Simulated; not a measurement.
# MnBr: one candidate structure, part 2 of 4

Where does MnBr go from the start given, caesium chloride type (Pm-3m, No. 221)?

DFT PBE, scalar-relativistic, plane waves, PAW. Earlier steps stand in the parts before.

**3. A loose first relaxation (candidate A)**

Input file input.yaml:

```yaml
crystal:
  lattice:
    - [3.5255944529, 0.0, 0.0]
    - [0.0, 3.5255944529, 0.0]
    - [0.0, 0.0, 3.5255944529]
  atoms:
    - { symbol: Mn, position: [0.0, 0.0, 0.0], spin: 4.44 }
    - { symbol: Br, position: [0.5, 0.5, 0.5] }
basis:
  ecutwfc: 420
kpoints:
  mp_grid: { grid: [6, 6, 6] }
hamiltonian:
  xc: pbe
scf:
  occupations: { method: gaussian, width: 0.1 }
  lower_state_search: "off"
output:
  forces: true
  stress: true
  eigenvalues: true
  populations: true
magnetization:
  spin_polarized: true
relax:
  adjacent_minimum: "off"
  f_tol: 0.04
  max_steps: 70
  cell: { stress_tol: 0.4 }
```

On the command line:

```bash
$ dft run input.yaml --threads 1 --pin off --max-ram 2560MiB --backend cpu --events-out ev --progress --plain --runs-dir out
```

What it wrote:

```text
Warning: RAYON_NUM_THREADS=1 ignored (pool sized by the plan → 1); use --threads N
Engine: dft, x86_64-unknown-linux-gnu
Pseudopotentials: kind: paw
Pseudopotential: Mn, paw, valence charge 15, recommended cutoff 420 eV (normal), Mn.paw
Pseudopotential: Br, paw, valence charge 7, recommended cutoff 420 eV (normal), Br.paw
Functional definition: PBE
  parameter kappa = 0.804
  parameter beta = 0.06672455060314922
  exchange = pbe_x(kappa = kappa, mu = beta*pi^2/3)
  correlation = pbe_c(beta = beta)
Crystal: 2 atoms, lattice volume = 43.822 Å³
Basis set: ecut = 420 eV, 847 PW (Γ), exchange–correlation on 48×48×48 points (8 copies of the dense FFT grid, shifted against one another)
Bands: 18, of which v1, the nominal top of the filled ones, is band 11 counted from 1 (10 counted from 0)
Symmetry: 48 space group operations
Space group: Pm-3m (ITA 221), of the structure as read, at distance tolerance 3.5e-5 Å
Magnetic group: BNS 221.92 (UNI 1594), of the structure as read, at distance tolerance 3.5e-5 Å
k-points: 20 of 216
Non-local potential: Mn, projectors of the file, l = 0: 3, l = 1: 2, l = 2: 3, l = 3: 1
Non-local potential: Br, projectors of the file, l = 0: 2, l = 1: 2, l = 2: 2
PAW form: soft (Blöchl's): semilocal exchange-correlation on the pseudo side does not see the compensation charge
PAW one-centre angular grid: Mn, 590 points (default); XC on 64 Gauss nodes
PAW one-centre angular grid: Br, 110 points (default); XC on 64 Gauss nodes
Initial density: superposition of atomic densities (chi_scale 0.1, normalization cell, long waves kept (reshape's long-wave potential 0.00 eV rms))
Starting moments: Σ|m| = 4.44 μB on 1 of 2 sites
Initial wavefunctions: pseudopotential atomic-orbital guess
Functional: x = pbe(κ = 0.804, μ = 0.2195149727645171), c = pbe(β = 0.06672455060314922)
SCF iter   1: F=—  HF=-6688.053174 eV  |F-HF|=—  |Δ(HF+E_count)|=         —  Δρ=3.11e-1 (↑1.00e-1 ↓3.11e-1)  dr2=8.93e1  dr2_m=5.37e0  M=1.859 μB ∫|m|=1.999 μB  β_m=0.30  ethr=3.10e-3  ⟨swp⟩=5.8  Hψ=3164  notcnv=0
preconditioner: auto → none  [metal: Δε(μ)=0.008 eV  Ē_g=10.073 eV  σ=0.100 eV  W_gap=0.05  n_scr=6 (ndim 8)  ℏωp=21.0 eV  f_vac=0.000  D(μ)=5.93/eV (n_scr^D=80)  sad-step TF]
SCF iter   2: F=—  HF=-6681.986489 eV  |F-HF|=—  |Δ(HF+E_count)|=    6.07e0  Δρ=6.04e-2 (↑6.04e-2 ↓4.37e-2)  dr2=2.23e0  dr2_m=6.05e-2  M=4.521 μB ∫|m|=4.521 μB  β_m=0.30  ethr=3.10e-3  ⟨swp⟩=4.0  Hψ=2085  notcnv=0  defer=77
SCF iter   3: F=—  HF=-6681.324346 eV  |F-HF|=—  |Δ(HF+E_count)|=   6.62e-1  Δρ=2.15e-2 (↑2.15e-2 ↓1.79e-2)  dr2=2.08e-1  dr2_m=2.36e-2  M=4.345 μB ∫|m|=4.347 μB  β_m=0.30  ethr=3.10e-3  ⟨swp⟩=2.8  Hψ=1696  notcnv=0  defer=55
Mixer restart at iter 3: flushing history
spin-set hold released at iteration 3 (the charge has settled, or the pull on large starting moments outlasts its swing): the magnetisation degrees of freedom join the quasi-Newton model from the next iteration; the mixer history was flushed
SCF iter   4: F=—  HF=-6681.290091 eV  |F-HF|=—  |Δ(HF+E_count)|=   3.43e-2  Δρ=1.56e-2 (↑7.17e-3 ↓1.56e-2)  dr2=1.35e-1  dr2_m=2.47e-2  M=4.178 μB ∫|m|=4.190 μB  β_m=0.33  ethr=9.47e-4  ⟨swp⟩=2.4  Hψ=1600  notcnv=0  defer=62
SCF iter   5: F=—  HF=-6681.296197 eV  |F-HF|=—  |Δ(HF+E_count)|=   6.11e-3  Δρ=9.11e-3 (↑9.11e-3 ↓8.28e-3)  dr2=3.75e-2  dr2_m=7.54e-3  M=4.272 μB ∫|m|=4.277 μB  β_m=0.39  ethr=6.14e-4  ⟨swp⟩=2.2  Hψ=1015  notcnv=0  defer=62
SCF iter   6: F=—  HF=-6681.325299 eV  |F-HF|=—  |Δ(HF+E_count)|=   2.91e-2  Δρ=1.81e-3 (↑1.81e-3 ↓1.74e-3)  dr2=2.04e-3  dr2_m=6.32e-4  M=4.230 μB ∫|m|=4.241 μB  β_m=0.65  ethr=1.71e-4  ⟨swp⟩=2.0  Hψ=1591  notcnv=0  defer=64
SCF iter   7: F=—  HF=-6681.329810 eV  |F-HF|=—  |Δ(HF+E_count)|=   4.51e-3  Δρ=8.58e-4 (↑8.58e-4 ↓5.49e-4)  dr2=1.03e-3  dr2_m=5.34e-5  M=4.221 μB ∫|m|=4.235 μB  β_m=0.61  ethr=9.29e-6  ⟨swp⟩=2.0  Hψ=1102  notcnv=0  defer=64
SCF iter   8: F=—  HF=-6681.329713 eV  |F-HF|=—  |Δ(HF+E_count)|=   9.67e-5  Δρ=5.56e-4 (↑1.82e-4 ↓5.56e-4)  dr2=7.81e-5  dr2_m=5.15e-5  M=4.209 μB ∫|m|=4.225 μB  β_m=0.80  ethr=4.68e-6  ⟨swp⟩=2.1  Hψ=909  notcnv=0  defer=64
SCF iter   9: F=—  HF=-6681.329725 eV  |F-HF|=—  |Δ(HF+E_count)|=   1.18e-5  Δρ=3.82e-4 (↑1.34e-4 ↓3.82e-4)  dr2=9.48e-5  dr2_m=9.44e-6  M=4.207 μB ∫|m|=4.223 μB  β_m=0.90  ethr=3.55e-7  ⟨swp⟩=1.3  Hψ=742  notcnv=0  defer=64
SCF iter  10: F=—  HF=-6681.329715 eV  |F-HF|=—  |Δ(HF+E_count)|=   9.71e-6  Δρ=2.56e-5 (↑1.95e-5 ↓2.56e-5)  dr2=5.57e-8  dr2_m=1.99e-7  M=4.208 μB ∫|m|=4.224 μB  β_m=0.92  ethr=3.55e-7  ⟨swp⟩=1.9  Hψ=775  notcnv=0  defer=64
SCF iter  11: F=-6681.329715 eV  HF=-6681.329715 eV  |F-HF|=9.67e-9  |Δ(HF+E_count)|=   3.95e-8  Δρ=4.15e-6 (↑2.08e-6 ↓4.15e-6)  dr2=1.37e-8  dr2_m=7.98e-10  M=4.208 μB ∫|m|=4.224 μB  ethr=2.53e-10  ⟨swp⟩=9.6  Hψ=3917  notcnv=0
SCF 1 converged in 11 iterations: F = -6681.329715 eV  dr2 = 1.37e-8
relax step   1: F+E_penalty+E_count = -6681.32971546 eV  Δ(F+E_penalty+E_count) = +0.000e0 eV  max|allowed force component| = 9.581e-30 eV/Å  Δτ_max = 0.0000 Å  P = -4.270 GPa  Ω = 43.822 Å³  (11 SCF iters, dr2 threshold 1.00e-7 eV, accepted)
Crystal: 2 atoms, lattice volume = 39.802 Å³
Basis set: ecut = 420 eV, 751 PW (Γ), exchange–correlation on 48×48×48 points (8 copies of the dense FFT grid, shifted against one another)
Initial density: handed on by an earlier stage of this run
Starting moments: Σ|m| = 4.44 μB on 1 of 2 sites; this step starts from the density that it was given
Initial wavefunctions: those handed on with the density
iter 1 solved again at ethr=7.19e-4 eV; its pass at ethr=3.10e-3 eV (dr2=1.58e-1 eV) is discarded
SCF iter   1: F=—  HF=-6681.440577 eV  |F-HF|=—  |Δ(HF+E_count)|=         —  Δρ=1.26e-2 (↑4.45e-3 ↓1.26e-2)  dr2=1.59e-1  dr2_m=8.83e-3  M=4.125 μB ∫|m|=4.135 μB  β_m=0.30  ethr=7.19e-4  ⟨swp⟩=1.0  Hψ=4354  notcnv=0
preconditioner: auto → none  [metal: Δε(μ)=0.072 eV  Ē_g=10.238 eV  σ=0.100 eV  W_gap=0.38  n_scr=6 (ndim 8)  ℏωp=22.0 eV  f_vac=0.000  D(μ)=0.95/eV (n_scr^D=6)]
SCF iter   2: F=—  HF=-6681.411889 eV  |F-HF|=—  |Δ(HF+E_count)|=   2.87e-2  Δρ=9.03e-3 (↑9.03e-3 ↓2.96e-3)  dr2=2.40e-2  dr2_m=6.29e-3  M=4.142 μB ∫|m|=4.152 μB  β_m=0.27  ethr=7.19e-4  ⟨swp⟩=2.4  Hψ=1155  notcnv=0
SCF iter   3: F=—  HF=-6681.407544 eV  |F-HF|=—  |Δ(HF+E_count)|=   4.35e-3  Δρ=3.61e-3 (↑3.61e-3 ↓2.94e-3)  dr2=2.32e-3  dr2_m=3.26e-3  M=4.137 μB ∫|m|=4.148 μB  β_m=0.46  ethr=1.09e-4  ⟨swp⟩=2.3  Hψ=1364  notcnv=0  defer=30
SCF iter   4: F=—  HF=-6681.408308 eV  |F-HF|=—  |Δ(HF+E_count)|=   7.65e-4  Δρ=1.23e-3 (↑1.23e-3 ↓6.74e-4)  dr2=1.36e-4  dr2_m=2.98e-4  M=4.133 μB ∫|m|=4.146 μB  β_m=0.55  ethr=1.05e-5  ⟨swp⟩=2.3  Hψ=1044  notcnv=0  defer=30
SCF iter   5: F=—  HF=-6681.408474 eV  |F-HF|=—  |Δ(HF+E_count)|=   1.66e-4  Δρ=1.43e-4 (↑1.24e-4 ↓1.43e-4)  dr2=3.95e-6  dr2_m=5.37e-6  M=4.130 μB ∫|m|=4.144 μB  β_m=0.70  ethr=6.16e-7  ⟨swp⟩=2.1  Hψ=1082  notcnv=0  defer=30
SCF iter   6: F=—  HF=-6681.408476 eV  |F-HF|=—  |Δ(HF+E_count)|=   1.95e-6  Δρ=4.58e-5 (↑1.82e-5 ↓4.58e-5)  dr2=3.13e-7  dr2_m=3.42e-7  M=4.129 μB ∫|m|=4.144 μB  β_m=0.85  ethr=1.80e-8  ⟨swp⟩=2.0  Hψ=1078  notcnv=0  defer=30
iter 7 did not close the SCF: its close was put off until two iterations running show no level that it waits for move by more than its bar (scf_convergence_deferred on its scf_iter line)
SCF iter   7: F=-6681.408476 eV  HF=-6681.408476 eV  |F-HF|=1.57e-7  |Δ(HF+E_count)|=   2.87e-7  Δρ=1.15e-5 (↑1.08e-5 ↓1.15e-5)  dr2=1.90e-7  dr2_m=3.31e-9  M=4.129 μB ∫|m|=4.144 μB  β_m=0.89  ethr=9.09e-10  ⟨swp⟩=7.2  Hψ=3387  notcnv=0
iter 8 did not close the SCF: its close was put off until two iterations running show no level that it waits for move by more than its bar (scf_convergence_deferred on its scf_iter line)
SCF iter   8: F=-6681.408476 eV  HF=-6681.408476 eV  |F-HF|=2.48e-10  |Δ(HF+E_count)|=   3.16e-8  Δρ=1.04e-6 (↑1.04e-6 ↓2.62e-7)  dr2=3.71e-10  dr2_m=9.78e-11  M=4.129 μB ∫|m|=4.144 μB  β_m=0.95  ethr=8.62e-10  ⟨swp⟩=2.7  Hψ=2269  notcnv=0
SCF iter   9: F=-6681.408476 eV  HF=-6681.408476 eV  |F-HF|=2.73e-12  |Δ(HF+E_count)|=  8.19e-11  Δρ=5.44e-8 (↑3.91e-8 ↓5.44e-8)  dr2=3.13e-13  dr2_m=6.09e-13  M=4.129 μB ∫|m|=4.144 μB  ethr=1.69e-12  ⟨swp⟩=1.0  Hψ=1780  notcnv=0
SCF 2 converged in 9 iterations: F = -6681.408476 eV  dr2 = 3.13e-13
relax step   2: F+E_penalty+E_count = -6681.40847625 eV  Δ(F+E_penalty+E_count) = -7.876e-2 eV  max|allowed force component| = 9.861e-31 eV/Å  Δτ_max = 0.0000 Å  P = -1.196 GPa  Ω = 39.802 Å³  energy of the carried Pulay correction = +9.289e-4 eV  (9 SCF iters, dr2 threshold 2.00e-7 eV, accepted)
Crystal: 2 atoms, lattice volume = 38.431 Å³
Basis set: ecut = 420 eV, 739 PW (Γ), exchange–correlation on 48×48×48 points (8 copies of the dense FFT grid, shifted against one another)
iter 1 solved again at ethr=7.70e-5 eV; its pass at ethr=3.10e-3 eV (dr2=1.69e-2 eV) is discarded
SCF iter   1: F=—  HF=-6681.415078 eV  |F-HF|=—  |Δ(HF+E_count)|=         —  Δρ=4.68e-3 (↑1.24e-3 ↓4.68e-3)  dr2=1.71e-2  dr2_m=1.57e-3  M=4.096 μB ∫|m|=4.108 μB  β_m=0.30  ethr=7.70e-5  ⟨swp⟩=1.0  Hψ=4280  notcnv=0
preconditioner: auto → none  [metal: Δε(μ)=0.081 eV  Ē_g=10.428 eV  σ=0.100 eV  W_gap=0.43  n_scr=6 (ndim 8)  ℏωp=22.4 eV  f_vac=0.000  D(μ)=1.02/eV (n_scr^D=6)]
SCF iter   2: F=—  HF=-6681.412188 eV  |F-HF|=—  |Δ(HF+E_count)|=   2.89e-3  Δρ=3.46e-3 (↑3.46e-3 ↓1.09e-3)  dr2=2.70e-3  dr2_m=1.16e-3  M=4.101 μB ∫|m|=4.113 μB  β_m=0.27  ethr=7.70e-5  ⟨swp⟩=2.0  Hψ=1102  notcnv=0
SCF iter   3: F=—  HF=-6681.411753 eV  |F-HF|=—  |Δ(HF+E_count)|=   4.35e-4  Δρ=1.55e-3 (↑1.55e-3 ↓1.34e-3)  dr2=2.85e-4  dr2_m=6.59e-4  M=4.098 μB ∫|m|=4.110 μB  β_m=0.50  ethr=1.23e-5  ⟨swp⟩=2.0  Hψ=959  notcnv=0
SCF iter   4: F=—  HF=-6681.411935 eV  |F-HF|=—  |Δ(HF+E_count)|=   1.83e-4  Δρ=4.41e-4 (↑4.41e-4 ↓2.92e-4)  dr2=9.19e-6  dr2_m=4.55e-5  M=4.094 μB ∫|m|=4.107 μB  β_m=0.56  ethr=1.30e-6  ⟨swp⟩=2.2  Hψ=1104  notcnv=0
SCF iter   5: F=—  HF=-6681.411951 eV  |F-HF|=—  |Δ(HF+E_count)|=   1.53e-5  Δρ=7.10e-5 (↑4.86e-5 ↓7.10e-5)  dr2=6.34e-7  dr2_m=1.06e-6  M=4.092 μB ∫|m|=4.106 μB  β_m=0.72  ethr=4.18e-8  ⟨swp⟩=2.2  Hψ=1185  notcnv=0
SCF iter   6: F=—  HF=-6681.411951 eV  |F-HF|=—  |Δ(HF+E_count)|=   6.80e-7  Δρ=2.23e-5 (↑1.24e-5 ↓2.23e-5)  dr2=2.72e-7  dr2_m=3.32e-8  M=4.092 μB ∫|m|=4.106 μB  β_m=0.86  ethr=9.09e-10  ⟨swp⟩=6.6  Hψ=3422  notcnv=0
SCF iter   7: F=-6681.411951 eV  HF=-6681.411951 eV  |F-HF|=2.00e-11  |Δ(HF+E_count)|=   1.24e-8  Δρ=8.69e-7 (↑8.69e-7 ↓4.55e-7)  dr2=3.71e-10  dr2_m=8.81e-11  M=4.092 μB ∫|m|=4.106 μB  ethr=9.09e-10  ⟨swp⟩=4.6  Hψ=2763  notcnv=0
SCF 3 converged in 7 iterations: F = -6681.411951 eV  dr2 = 3.71e-10
relax step   3: F+E_penalty+E_count = -6681.41195139 eV  Δ(F+E_penalty+E_count) = -3.475e-3 eV  max|allowed force component| = 1.643e-30 eV/Å  Δτ_max = 0.0000 Å  P = +0.520 GPa  Ω = 38.431 Å³  energy of the carried Pulay correction = +1.267e-3 eV  (7 SCF iters, dr2 threshold 2.00e-7 eV, accepted)
Crystal: 2 atoms, lattice volume = 38.805 Å³
iter 1 solved again at ethr=5.80e-6 eV; its pass at ethr=3.10e-3 eV (dr2=1.27e-3 eV) is discarded
SCF iter   1: F=—  HF=-6681.412709 eV  |F-HF|=—  |Δ(HF+E_count)|=         —  Δρ=1.30e-3 (↑3.41e-4 ↓1.30e-3)  dr2=1.31e-3  dr2_m=1.25e-4  M=4.101 μB ∫|m|=4.116 μB  β_m=0.30  ethr=5.80e-6  ⟨swp⟩=2.4  Hψ=4147  notcnv=0
preconditioner: auto → none  [metal: Δε(μ)=0.054 eV  Ē_g=10.390 eV  σ=0.100 eV  W_gap=0.29  n_scr=6 (ndim 8)  ℏωp=22.3 eV  f_vac=0.000  D(μ)=1.06/eV (n_scr^D=6)]
SCF iter   2: F=—  HF=-6681.412494 eV  |F-HF|=—  |Δ(HF+E_count)|=   2.15e-4  Δρ=9.73e-4 (↑9.73e-4 ↓3.11e-4)  dr2=2.16e-4  dr2_m=9.26e-5  M=4.099 μB ∫|m|=4.114 μB  β_m=0.27  ethr=5.80e-6  ⟨swp⟩=2.0  Hψ=859  notcnv=0
SCF iter   3: F=—  HF=-6681.412455 eV  |F-HF|=—  |Δ(HF+E_count)|=   3.95e-5  Δρ=4.39e-4 (↑4.39e-4 ↓3.81e-4)  dr2=2.26e-5  dr2_m=5.36e-5  M=4.100 μB ∫|m|=4.115 μB  β_m=0.50  ethr=9.82e-7  ⟨swp⟩=2.0  Hψ=866  notcnv=0
SCF iter   4: F=—  HF=-6681.412474 eV  |F-HF|=—  |Δ(HF+E_count)|=   1.91e-5  Δρ=1.21e-4 (↑1.21e-4 ↓8.23e-5)  dr2=6.79e-7  dr2_m=3.53e-6  M=4.102 μB ∫|m|=4.116 μB  β_m=0.56  ethr=1.03e-7  ⟨swp⟩=2.2  Hψ=1057  notcnv=0
SCF iter   5: F=-6681.412476 eV  HF=-6681.412476 eV  |F-HF|=3.38e-8  |Δ(HF+E_count)|=   1.64e-6  Δρ=2.15e-5 (↑1.35e-5 ↓2.15e-5)  dr2=5.14e-8  dr2_m=9.19e-8  M=4.102 μB ∫|m|=4.116 μB  ethr=9.09e-10  ⟨swp⟩=6.4  Hψ=3461  notcnv=0
SCF 4 converged in 5 iterations: F = -6681.412476 eV  dr2 = 5.14e-8
relax step   4: F+E_penalty+E_count = -6681.41247571 eV  Δ(F+E_penalty+E_count) = -5.243e-4 eV  max|allowed force component| = 6.779e-32 eV/Å  Δτ_max = 0.0000 Å  P = +0.014 GPa  Ω = 38.805 Å³  energy of the carried Pulay correction = +1.173e-3 eV  (5 SCF iters, dr2 threshold 2.00e-7 eV, accepted)
Initial wavefunctions: pseudopotential atomic-orbital guess (no wavefunctions were taken with the density)
iter 1 solved again at ethr=4.61e-8 eV; its pass at ethr=3.10e-3 eV (dr2=1.01e-5 eV) is discarded
SCF iter   1: F=—  HF=-6681.411206 eV  |F-HF|=—  |Δ(HF+E_count)|=         —  Δρ=1.19e-4 (↑8.14e-5 ↓1.19e-4)  dr2=1.49e-6  dr2_m=1.73e-6  M=4.102 μB ∫|m|=4.116 μB  β_m=0.30  ethr=4.61e-8  ⟨swp⟩=4.1  Hψ=5936  notcnv=0
preconditioner: auto → none  [metal: Δε(μ)=0.053 eV  Ē_g=10.388 eV  σ=0.100 eV  W_gap=0.29  n_scr=6 (ndim 8)  ℏωp=22.3 eV  f_vac=0.000  D(μ)=1.06/eV (n_scr^D=6)]
SCF iter   2: F=—  HF=-6681.411207 eV  |F-HF|=—  |Δ(HF+E_count)|=   1.18e-6  Δρ=8.26e-5 (↑7.91e-5 ↓8.26e-5)  dr2=2.00e-6  dr2_m=1.00e-6  M=4.102 μB ∫|m|=4.116 μB  β_m=0.62  ethr=6.77e-9  ⟨swp⟩=2.1  Hψ=1095  notcnv=0
SCF iter   3: F=—  HF=-6681.411211 eV  |F-HF|=—  |Δ(HF+E_count)|=   4.52e-6  Δρ=1.08e-4 (↑1.08e-4 ↓9.35e-5)  dr2=1.37e-5  dr2_m=5.27e-8  M=4.102 μB ∫|m|=4.116 μB  β_m=0.44  ethr=6.77e-9  ⟨swp⟩=2.3  Hψ=1143  notcnv=0
SCF iter   4: F=—  HF=-6681.411208 eV  |F-HF|=—  |Δ(HF+E_count)|=   2.95e-6  Δρ=9.07e-6 (↑9.07e-6 ↓5.14e-6)  dr2=1.34e-8  dr2_m=9.64e-9  M=4.102 μB ∫|m|=4.116 μB  β_m=0.49  ethr=6.77e-9  ⟨swp⟩=2.0  Hψ=1159  notcnv=0
SCF iter   5: F=-6681.411208 eV  HF=-6681.411208 eV  |F-HF|=1.52e-9  |Δ(HF+E_count)|=   2.19e-9  Δρ=2.66e-6 (↑2.66e-6 ↓2.09e-6)  dr2=9.39e-10  dr2_m=1.28e-9  M=4.102 μB ∫|m|=4.116 μB  ethr=5.82e-12  ⟨swp⟩=3.9  Hψ=2881  notcnv=0
SCF 5 converged in 5 iterations: F = -6681.411208 eV  dr2 = 9.39e-10
relax step   5: F+E_penalty+E_count = -6681.41120850 eV  Δ(F+E_penalty+E_count) = +1.267e-3 eV  max|allowed force component| = 3.780e-31 eV/Å  Δτ_max = 0.0000 Å  P = +0.019 GPa  Ω = 38.805 Å³  stress off target by 1.94e-2 GPa  SCF on the basis re-selected at this cell (its energy is not comparable with the rows above)  (5 SCF iters)
basis re-selected at this cell: Δ(F+E_penalty+E_count) = +1.267e-3 eV, ΔP = +0.005 GPa vs the last step (what re-selecting the basis moved, of the pressure what is left beyond the Pulay correction that the steps carried, after the strain that the cell walked since its last selection, with what the two solves' SCF thresholds leave and, on support functions, any second-order correction that the steps lacked; it is no measure of the basis error at this ecutwfc). This SCF's stress stands 1.94e-2 GPa from its target on what of the cell is left free (relax.cell.stress_tol is 4.00e-1 GPa) and its largest allowed force component is 3.78e-31 eV/Å (relax.f_tol is 4.00e-2 eV/Å): within both
SCF converged after 5 iterations
Magnetization: 4.1022 μB (13.0511 up, 8.9489 down)
Absolute magnetization: 4.1161 μB (∫|ρ↑−ρ↓|, with the PAW one-centre terms)
Spin contamination: 0.0582 ħ² per cell (⟨S²⟩ above its minimum at these occupations)
Per-site moments (μB) at R_I (Å): [(3.8976657475885097, 1.2094397402831545), (0.09718451130960774, 1.2094397402831545)]
Free energy (F): -6681.411208 eV
Harris-Foulkes:  -6681.411208 eV  (|F-HF|=1.52e-9)
Internal energy: -6681.405922 eV  (E = F + TS)
E sigma→0 (E₀):  -6681.408565 eV
Entropy (-TS):   -0.005287 eV (-2.643 meV/atom)
Fermi energy:    11.260429 eV
--- Per-component energies (eV) ---
  E_band       = -279.115666
  E_kinetic    = 437.713376
  E_local      = -2532.290256  (includes V_loc(G=0)·N_el)
  E_nonlocal   = 325.690542
  E_hartree    = 1031.006269
  E_xc         = -374.812042
  E_vxc        = -244.702896  (∫ρ·V_xc dr)
  E_paw        = -3557.290712  (= ΣΔE_a)
  E_vpaw       = -327.538815  (= ΣTr[D̂ρ^β])
  E_aug_tail   = -0.000010  (compensation charges beyond the density's cutoff)
  E_ewald      = -2011.423090
  E_smearing   = -0.005287  (= −TS)
  E_closure    = 0.000000  (closes the sum)
  Σ components = -6681.411208   (vs F -6681.411208, Δ=0.00e0)
--- Forces (eV/Å), atoms counted from 1 ---
  atom   1  Mn    -0.00000000    -0.00000000     0.00000000
  atom   2  Br     0.00000000     0.00000000     0.00000000
  max |Σ_I F_I| component: 9.86e-31 eV/Å
--- Stress (GPa, compression-positive) ---
        0.019432       0.000000       0.000000
        0.000000       0.019432       0.000000
        0.000000       0.000000       0.019432
  P = ⅓ Tr σ = 0.0194 GPa (0.194 kbar)
--- Band table (eV; the first three rows and the last of 40) ---
  k-point 0 ↑: bands = ["-69.9240", "-38.7160", "-38.7160", "-38.7160", "-6.7684", "7.1367", "7.1367", "7.1367", "7.9860", "7.9860", "8.8096", "8.8096", "8.8096", "9.4747", "16.8770", "16.8770", "22.1746", "22.1746"]
  k-point 1 ↑: bands = ["-69.9239", "-38.7192", "-38.7157", "-38.7157", "-6.6185", "5.3739", "7.0066", "7.0066", "8.0531", "8.4428", "8.8244", "9.0969", "9.0969", "10.7793", "16.9072", "17.4280", "20.5366", "20.5366"]
  k-point 2 ↑: bands = ["-69.9235", "-38.7256", "-38.7152", "-38.7152", "-6.2851", "3.4809", "6.8053", "6.8053", "8.1927", "8.8541", "9.0672", "9.6727", "9.6727", "12.2178", "16.5476", "16.9816", "18.4745", "18.4745"]
  k-point 19 ↓: bands = ["-65.7974", "-34.6797", "-34.6797", "-34.6797", "-4.9715", "4.7800", "4.7800", "4.7800", "12.6125", "12.6125", "12.6125", "12.7659", "12.7659", "13.5448", "13.5448", "13.5448", "16.8797", "27.7290"]
--- Relaxed structure (4 steps of the walk, 4 accepted, 1 SCFs on fresh bases) ---
  F+E_penalty+E_count = -6681.41120850 eV   max|allowed force component| = 3.780e-31 eV/Å   (the final SCF, on the basis selected at the relaxed cell)
  cell:  # Å, volume = 38.8051 Å³
    - [3.38555325876902, -1.2197556314452493e-33, -1.0592614694129797e-33]
    - [3.2098832406453932e-34, 3.38555325876902, 1.2839532962581572e-34]
    - [-1.0592614694129797e-33, 1.2839532962581572e-34, 3.38555325876902]
  atoms:
    - { symbol: Mn, position: [-4.5522581844069707e-36, -9.104516368875526e-36, -1.3656774553314065e-35] }
    - { symbol: Br, position: [0.5, 0.5, 0.5] }
--- Löwdin populations: 2 sites ---
  site symbol       q [e]    m [muB]
     0     Mn     14.4124     4.0083
     1     Br      7.3759     0.1218
  spilling = 0.009622 (of n_electrons = 22.000000)
```

Run time: 9.8 s. Hardware: 1 thread of Intel Xeon Platinum 8488C (Sapphire Rapids), shared host; peak memory 0.35 GiB.

The steps of the relaxation:

| step | E - E(step 1) (eV/cell) | largest force component (eV/Å) | pressure (GPa) | volume (Å³) |
| --- | --- | --- | --- | --- |
| 1 | 0.0000 | 0.0000 | -4.27 | 43.82 |
| 2 | -0.0788 | 0.0000 | -1.20 | 39.80 |
| 3 | -0.0822 | 0.0000 | 0.52 | 38.43 |
| 4 | -0.0828 | 0.0000 | 0.01 | 38.81 |
| 5 | -0.0815 | 0.0000 | 0.02 | 38.81 |

Step 1 is the start. Step 5 repeats the geometry before it on a plane-wave basis chosen anew for that cell, so its energy need not be comparable with the rows above.

|  | before | after | change |
| --- | --- | --- | --- |
| a (Å) | 3.526 | 3.386 | -4.0 % |
| b (Å) | 3.526 | 3.386 | -4.0 % |
| c (Å) | 3.526 | 3.386 | -4.0 % |
| volume (Å³/atom) | 21.91 | 19.40 | -11.4 % |
| shortest distance (Å) | 3.053 | 2.932 | -4.0 % |
| space group (0.01 Å) | Pm-3m | Pm-3m | same |

Forces and stress were held to the start's 48 operations: a distortion of lower symmetry was not tested.

Site by site:

```
atom  moment in the atom's sphere (μB)  Löwdin electrons
 Mn1                              3.90             14.41
 Br2                              0.10              7.38
```

The Löwdin counts miss 0.21 of the 22 electrons, which the atomic orbitals do not span, so they are no charges.

[end of part 2 of 4]
